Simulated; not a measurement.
# GaH₆NSi: trial inputs and their diagnosis

Aim: try 3 inputs for GaH₆NSi as typed, read how each ends, and find what has to change.

Program: an electronic-structure code, Gaussian basis. Level of theory: the settings change from run to run. These are calculated values, not measurements.

## Step 1: The relaxed structure

The structure was relaxed beforehand with PBE0-D4 in a triple-zeta def2 set.

9 atoms, charge 0, spin multiplicity 1.

Atoms are counted from 1 here; the program's logs count them from 0.

Bond lengths: N1–Ga2 1.817 Å, N1–H4 1.006 Å, N1–H5 1.006 Å, Ga2–Si3 2.403 Å, Ga2–H6 1.567 Å, Si3–H7 1.490 Å, Si3–H8 1.490 Å, Si3–H9 1.490 Å. Angles: Ga2–N1–H4 124.1°, Ga2–N1–H5 124.0°, H4–N1–H5 111.9°, N1–Ga2–Si3 117.0°, N1–Ga2–H6 115.4°, Si3–Ga2–H6 127.6°, Ga2–Si3–H7 111.0°, Ga2–Si3–H8 111.8°, Ga2–Si3–H9 111.0°, H7–Si3–H8 107.8°, H7–Si3–H9 107.3°, H8–Si3–H9 107.8°.

Geometry (Å):

```xyz
9

N    -0.5203    0.5486   -1.8220
Ga    0.6882    0.4848   -0.4672
Si    0.0209   -0.6602    1.5368
H    -0.3534    0.9990   -2.7062
H    -1.4373    0.1374   -1.7784
H     2.0563    1.1931   -0.7540
H     0.9351   -1.7998    1.8305
H    -1.3624   -1.2033    1.4303
H     0.0612    0.2540    2.7129
```

## Step 2: Try 1

in.yaml reads:

```yaml
crystal:
  periodic: [false, false, false]
  atoms:
    - {symbol: N, position_ang: [-0.376281, 0.619593, -1.831617]}
    - {symbol: Ga, position_ang: [0.639131, 0.644296, -0.522630]}
    - {symbol: Si, position_ang: [0.090795, -0.643909, 1.425769]}
    - {symbol: H, position_ang: [-0.433236, 0.924022, -2.730586]}
    - {symbol: H, position_ang: [-1.500278, 0.030485, -1.715767]}
    - {symbol: H, position_ang: [1.968664, 1.177877, -0.843954]}
    - {symbol: H, position_ang: [0.898840, -1.770752, 1.907159]}
    - {symbol: H, position_ang: [-1.321430, -1.282834, 1.369715]}
    - {symbol: H, position_ang: [0.092564, 0.290271, 2.891948]}
basis:
  gaussian: {orbitals: "6-311G**"}
hamiltonian: {xc: {name: rPW86-PBE}, dispersion: d3bjatm}
accuracy: high
output: {forces: true}
```

Started as:

```console
$ dft run in.yaml --threads 2 --pin off --events-out ev --progress --plain --max-ram 4352MiB
```

Standard output:

```text
Error: <dir> can't be read: No such file or directory (os error 2)
```

It took 0.05 s on 2 threads of Arm Neoverse V2, shared host.

**Diagnosis.** Nothing was computed: the input was turned down at the start. The line that matters: «<dir> can't be read: No such file or directory (os error 2)» No basis of that name is known. Remedy: choose a basis that the program's library holds for every element. Its coordinates are also moved off the relaxed structure.

## Step 3: Try 2

in.yaml reads:

```yaml
crystal:
  periodic: [false, false, false]
  atoms:
    - {symbol: N, position_ang: [-0.350914, 0.435466, -1.852390]}
    - {symbol: Ga, position_ang: [0.991588, 0.405465, -0.576686]}
    - {symbol: Si, position_ang: [-0.072725, -0.522439, 1.731374]}
    - {symbol: H, position_ang: [-0.473575, 1.121032, -2.699422]}
    - {symbol: Xx, position_ang: [-1.485120, 0.380994, -1.894846]}
    - {symbol: H, position_ang: [2.455089, 1.271359, -0.859846]}
    - {symbol: H, position_ang: [0.845085, -1.608121, 1.523916]}
    - {symbol: H, position_ang: [-1.339777, -1.271309, 1.595537]}
    - {symbol: H, position_ang: [-0.058907, 0.168252, 2.694382]}
basis:
  gaussian: {orbitals: cc-pVDZ}
hamiltonian: {xc: {name: wB97}}
scf: {lower_state_search: light}
output: {forces: true}
```

Launched as before.

Standard output:

```text
Error: YAML parse error: error: line 8 column 16: `Xx` is not an element symbol (H … Og, case-exact)
  --> <input>:8:16
   |
 6 |     - {symbol: Si, position_ang: [-0.072725, -0.522439, 1.731374]}
 7 |     - {symbol: H, position_ang: [-0.473575, 1.121032, -2.699422]}
 8 |     - {symbol: Xx, position_ang: [-1.485120, 0.380994, -1.894846]}
   |                ^ `Xx` is not an element symbol (H … Og, case-exact)
 9 |     - {symbol: H, position_ang: [2.455089, 1.271359, -0.859846]}
10 |     - {symbol: H, position_ang: [0.845085, -1.608121, 1.523916]}
   |
```

Run time: 0.05 s. Hardware: 2 threads of Arm Neoverse V2, shared host.

Diagnosis: Refused before any calculation. An element symbol is wrong. Its coordinates are also moved off the relaxed structure. Fix: correct the symbol.

## Step 4: Try 3

in.yaml reads:

```yaml
crystal:
  periodic: [false, false, false]
  atoms:
    - {symbol: N, position_ang: [-0.520302, 0.548591, -1.821970]}
    - {symbol: Ga, position_ang: [0.688192, 0.484799, -0.467237]}
    - {symbol: Si, position_ang: [0.020913, -0.660177, 1.536781]}
    - {symbol: H, position_ang: [-0.353351, 0.998988, -2.706171]}
    - {symbol: H, position_ang: [-1.437274, 0.137446, -1.778359]}
    - {symbol: H, position_ang: [2.056287, 1.193109, -0.753952]}
    - {symbol: H, position_ang: [0.935081, -1.799766, 1.830533]}
    - {symbol: H, position_ang: [-1.362438, -1.203262, 1.430253]}
    - {symbol: H, position_ang: [0.061192, 0.253972, 2.712922]}
basis:
  gaussian: {orbitals: ANO-RCC-VTZP, point_charges: [{charge: -1.00, position_ang: [6.307, -0.572, 0.404]}]}
magnetization: {spin_polarized: true, initial_magnetization: 2}
hamiltonian: {xc: {name: HF}, dispersion: d2}
accuracy: high
scf: {lower_state_search: full}
```

The command is unchanged.

Standard output:

```text
Error: YAML parse error: error: line 16 column 43: hamiltonian.dispersion: `d2` is not `none`, `rvv10`, `d3bj`, `d3bjatm`, `d4` or a map `{method: …, s8: …, a1: …, a2_bohr: …}` (numbers without units, a2 in bohr) or `{method: …, functional: …}`
  --> <input>:16:43
   |
14 |   gaussian: {orbitals: ANO-RCC-VTZP, point_charges: [{charge: -1.00, position_ang: [6.307, -0.572, 0.404]}]…
15 | magnetization: {spin_polarized: true, initial_magnetization: 2}
16 | hamiltonian: {xc: {name: HF}, dispersion: d2}
   |                                           ^ hamiltonian.dispersion: `d2` is not `none`, `rvv10`, `d3bj`, `d3bjatm`, `d4` or a map `{method: …, s8: …, a1: …, a2_bohr: …}` (numbers without units, a2 in bohr) or `{method: …, functional: …}`
17 | accuracy: high
18 | scf: {lower_state_search: full}
   |
```

It took 0.05 s on 2 threads of Arm Neoverse V2, shared host.

**Diagnosis.** Refused before any calculation. d2 isn't among the dispersion terms that the program offers. It also asks for charge 0 and multiplicity 3, another species or state than the molecule above. To mend it, name d3bj, d3bjatm, d4 or rvv10, or leave the key out, and remove the point charge, and set charge and spin to those of the species named.

## Step 5: Summary

```tsv
try	level	ended	cause	time
1	rPW86-PBE/6-311G**	refused	no basis of that name is known	0.05 s
2	wB97/cc-pVDZ	refused	an element symbol is wrong	0.05 s
3	HF/ANO-RCC-VTZP	refused	d2 isn't among the dispersion terms that the program offers	0.05 s
```

**Reading.** 3 refused. A refusal costs next to no computing time.
